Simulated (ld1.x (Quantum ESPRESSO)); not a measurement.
# Sb: generating and testing an ultrasoft potential

Task: generate the file, and judge it by its errors in other configurations, its logarithmic derivatives, its ghosts and its cutoff.

The numbers are computed with ld1.x (Quantum ESPRESSO) 7.5 (PBEsol, scalar-relativistic, spin-unpolarised reference atom).

**1. The atom and the settings**

Typed settings, in words:

```
element                 : antimony (Sb, Z = 51)
type                    : ultrasoft
frozen core             : [Kr]
valence charge          : 15
reference configuration : 4d10 5s2 5p3
partial waves           : 5s (bound): rcut 1.60, rcutus 2.15 bohr; 5s channel at 0.25 Ry: rcut 1.60, rcutus 2.15 bohr; 5p (bound): rcut 2.15, rcutus 2.45 bohr; 5p channel at 2.7 Ry: rcut 2.15, rcutus 2.45 bohr; 4d (bound): rcut 0.95, rcutus 1.20 bohr; 4d channel at -0.55 Ry: rcut 0.95, rcutus 1.20 bohr
local potential         : all-electron potential smoothed inside 1.75 bohr (lloc = -1)
core correction         : Bessel-smoothed model core, default radius (core density twice the valence density)
augmentation charge     : built from norm-conserving waves at rcut, not smoothed further
```

**2. Generating the potential**

Sb.in

```
 &input
   title='Sb', zed=51., rel=1, dft='PBESOL', iswitch=3,
   config='[Kr] 4d10 5s2 5p3',
   nld=3, rlderiv=2.65, eminld=-4.0, emaxld=5.0, deld=0.02
 /
 &inputp
   pseudotype=3, tm=.true., lloc=-1, rcloc=1.75,
   nlcc=.true., new_core_ps=.true.,
   file_pseudopw='Sb.UPF', file_wfcaegen='ae.wfc', file_wfcncgen='nc.wfc', file_beta='beta', file_chi='chi', file_wfcusgen='us.wfc'
 /
6
5S  1  0   2.00   0.00  1.60  2.15  0.0
5S  1  0   0.00   0.25  1.60  2.15  0.0
5P  2  1   3.00   0.00  2.15  2.45  0.0
5P  2  1   0.00   2.70  2.15  2.45  0.0
4D  3  2  10.00   0.00  0.95  1.20  0.0
4D  3  2   0.00  -0.55  0.95  1.20  0.0
 &test
   configts(1)='4d10 5s2 5p3'
 /
```

On the command line:

```console
$ ld1.x < Sb.in > Sb.out
```

What the program wrote to Sb.out (without the banner and most projector matrices):

```text
     Program LD1 v.7.5
     --------------------------- All-electron run ----------------------------

     Sb
     scalar relativistic calculation

     atomic number is 51.00
     dft =PBESOL   lsd =0 sic =0 latt =0  beta=0.20 tr2=1.0E-14
     Exchange-correlation= PBESOL
                           (   1   4  10   8   0   0   0)
     mesh =1243 r(mesh) =  98.80758 a.u. xmin = -7.00 dx = 0.01250
     1 Ry =  13.60569312 eV, c = 137.03599908

     n l     nl                  e(Ry)          e(Ha)          e(eV)
     1 0     1S 1( 2.00)     -2226.2852     -1113.1426    -30290.1528
     2 0     2S 1( 2.00)      -338.7937      -169.3969     -4609.5235
     2 1     2P 1( 6.00)      -304.2004      -152.1002     -4138.8569
     3 0     3S 1( 2.00)       -66.4028       -33.2014      -903.4562
     3 1     3P 1( 6.00)       -55.1282       -27.5641      -750.0568
     4 0     4S 1( 2.00)       -10.9233        -5.4616      -148.6187
     4 1     4P 1( 6.00)        -7.4696        -3.7348      -101.6291
     3 2     3D 1(10.00)       -37.9122       -18.9561      -515.8217
     4 2     4D 1(10.00)        -2.4585        -1.2293       -33.4500
     5 0     5S 1( 2.00)        -0.9464        -0.4732       -12.8759
     5 1     5P 1( 3.00)        -0.3560        -0.1780        -4.8441

     final scf error:  4.5E-16 reached in  26 iterations

     Etot =  -12957.259597 Ry,   -6478.629799 Ha, -176292.497798 eV

     Ekin =   13551.099363 Ry,    6775.549682 Ha,  184372.099418 eV
     Encl =  -31344.154920 Ry,  -15672.077460 Ha, -426458.953045 eV
     Eh   =    5170.305457 Ry,    2585.152728 Ha,   70345.589396 eV
     Exc  =    -334.509497 Ry,    -167.254749 Ha,   -4551.233567 eV

     normalization and overlap integrals

     s(1S/1S) =  1.000000  <r> =   0.0284  <r2> =    0.0011  r(max) =   0.0184
     s(2S/2S) =  1.000000  <r> =   0.1227  <r2> =    0.0177  r(max) =   0.1034
     s(2P/2P) =  1.000000  <r> =   0.1071  <r2> =    0.0140  r(max) =   0.0826
     s(3S/3S) =  1.000000  <r> =   0.3308  <r2> =    0.1251  r(max) =   0.2991
     s(3P/3P) =  1.000000  <r> =   0.3289  <r2> =    0.1255  r(max) =   0.2918
     s(4S/4S) =  1.000000  <r> =   0.7908  <r2> =    0.7074  r(max) =   0.7266
     s(4P/4P) =  1.000000  <r> =   0.8525  <r2> =    0.8298  r(max) =   0.7639
     s(3D/3D) =  1.000000  <r> =   0.3055  <r2> =    0.1107  r(max) =   0.2449
     s(4D/4D) =  1.000000  <r> =   1.0310  <r2> =    1.2571  r(max) =   0.8442
     s(5S/5S) =  1.000000  <r> =   2.2237  <r2> =    5.6328  r(max) =   1.9025
     s(5P/5P) =  1.000000  <r> =   2.9067  <r2> =    9.8387  r(max) =   2.3530

     ------------------------ End of All-electron run ------------------------

     --------------------- Generating US pseudopotential ---------------------

      Generating local potential from pseudized AE potential:
      Matching radius rcloc =   1.7500

      Local pseudo, rcloc= 1.765 Estimated cut-off energy=     7.99 Ry

      Computing core charge for nlcc:

       r > 0.61 : true rho core
      Core charge pseudized with two Bessel functions
      Integrated core pseudo-charge :  15.11

      Wfc   5S  rcut= 1.597  Using Troullier-Martins method
      Wfc-us  5S rcutus= 2.156  Estimated cut-off energy=    10.05 Ry

      Wfc   5S  rcut= 1.597  Using Troullier-Martins method
      Wfc-us  5S rcutus= 2.156  Estimated cut-off energy=    12.55 Ry

      Wfc   5P  rcut= 2.156  Using Troullier-Martins method
      Wfc-us  5P rcutus= 2.443  Estimated cut-off energy=    12.65 Ry

      Wfc   5P  rcut= 2.156  Using Troullier-Martins method
      Wfc-us  5P rcutus= 2.443  Estimated cut-off energy=    22.40 Ry

      Wfc   4D  rcut= 0.945  Using Troullier-Martins method
      Wfc-us  4D rcutus= 1.213  Estimated cut-off energy=    79.03 Ry

      Wfc   4D  rcut= 0.945  Using Troullier-Martins method
      Wfc-us  4D rcutus= 1.213  Estimated cut-off energy=    88.27 Ry

     ------------------- End of pseudopotential generation -------------------

     [... the all-electron block is printed once more ...]


     Computing logarithmic derivative in   2.64969
     Computing logarithmic derivative in   2.64969
     Computing the partial wave expansion
     R is outside the sphere for l=    0 j= 0.00
     R is outside the sphere for l=    0 j= 0.00
     R is outside the sphere for l=    1 j= 0.00
     R is outside the sphere for l=    1 j= 0.00
     R is outside the sphere for l=    2 j= 0.00
     R is outside the sphere for l=    2 j= 0.00

     ---------------------- Testing the pseudopotential ----------------------

     Sb
     scalar relativistic calculation

     atomic number is 51.00   valence charge is 15.00
     dft =PBESOL   lsd =0 sic =0 latt =0  beta=0.20 tr2=1.0E-14
     mesh =1243 r(mesh) =  98.80758 xmin = -7.00 dx = 0.01250

     n l     nl             e AE (Ry)        e PS (Ry)    De AE-PS (Ry)
     3 2     4D   1(10.00)       -2.45853       -2.45853        0.00000
     1 0     5S   1( 2.00)       -0.94636       -0.94636        0.00000
     2 1     5P   1( 3.00)       -0.35604       -0.35604        0.00000

     eps = 9.9E-16  iter =  4

     Etot =  -12957.259597 Ry,   -6478.629799 Ha, -176292.497798 eV
     Etotps =  -203.499860 Ry,    -101.749930 Ha,   -2768.756651 eV

     Ekin =     102.126912 Ry,      51.063456 Ha,    1389.507420 eV
     Encl =    -341.182993 Ry,    -170.591496 Ha,   -4642.031097 eV
     Ehrt =     138.870659 Ry,      69.435329 Ha,    1889.431563 eV
     Ecxc =     -65.826772 Ry,     -32.913386 Ha,    -895.618864 eV
     (Ecc =     -40.249616 Ry,     -20.124808 Ha,    -547.623927 eV)
     Epseu=     -37.487666 Ry,     -18.743833 Ha,    -510.045674 eV

     ---------------------- End of pseudopotential test ----------------------
```

It took 1.8 s on 1 thread of Neoverse-V1, shared host. This counts the later configuration tests of the new file too.

Partial waves on a coarse radial grid (AE all-electron, PS pseudo):

| r (bohr) | 5p AE | 5p PS |
| --- | --- | --- |
| 0.123 | -0.0065 | 0.0062 |
| 0.245 | 0.1811 | 0.0243 |
| 0.368 | 0.0273 | 0.0536 |
| 0.490 | -0.1762 | 0.0924 |
| 0.613 | -0.2790 | 0.1393 |
| 0.735 | -0.2698 | 0.1916 |
| 0.858 | -0.1854 | 0.2478 |
| 0.980 | -0.0654 | 0.3048 |
| 1.103 | 0.0654 | 0.3614 |
| 1.225 | 0.1893 | 0.4148 |
| 1.348 | 0.3004 | 0.4643 |
| 1.470 | 0.3938 | 0.5082 |
| 1.593 | 0.4707 | 0.5464 |
| 1.715 | 0.5306 | 0.5780 |
| 1.838 | 0.5762 | 0.6034 |
| 1.960 | 0.6086 | 0.6225 |
| 2.083 | 0.6301 | 0.6359 |
| 2.205 | 0.6421 | 0.6438 |
| 2.328 | 0.6461 | 0.6463 |
| 2.450 | 0.6436 | 0.6436 |
| 2.573 | 0.6358 | 0.6358 |
| 2.695 | 0.6238 | 0.6238 |
| 2.818 | 0.6083 | 0.6083 |
| 2.940 | 0.5903 | 0.5903 |
| 3.063 | 0.5703 | 0.5703 |
| 3.185 | 0.5490 | 0.5490 |

[end of part 1 of 2]
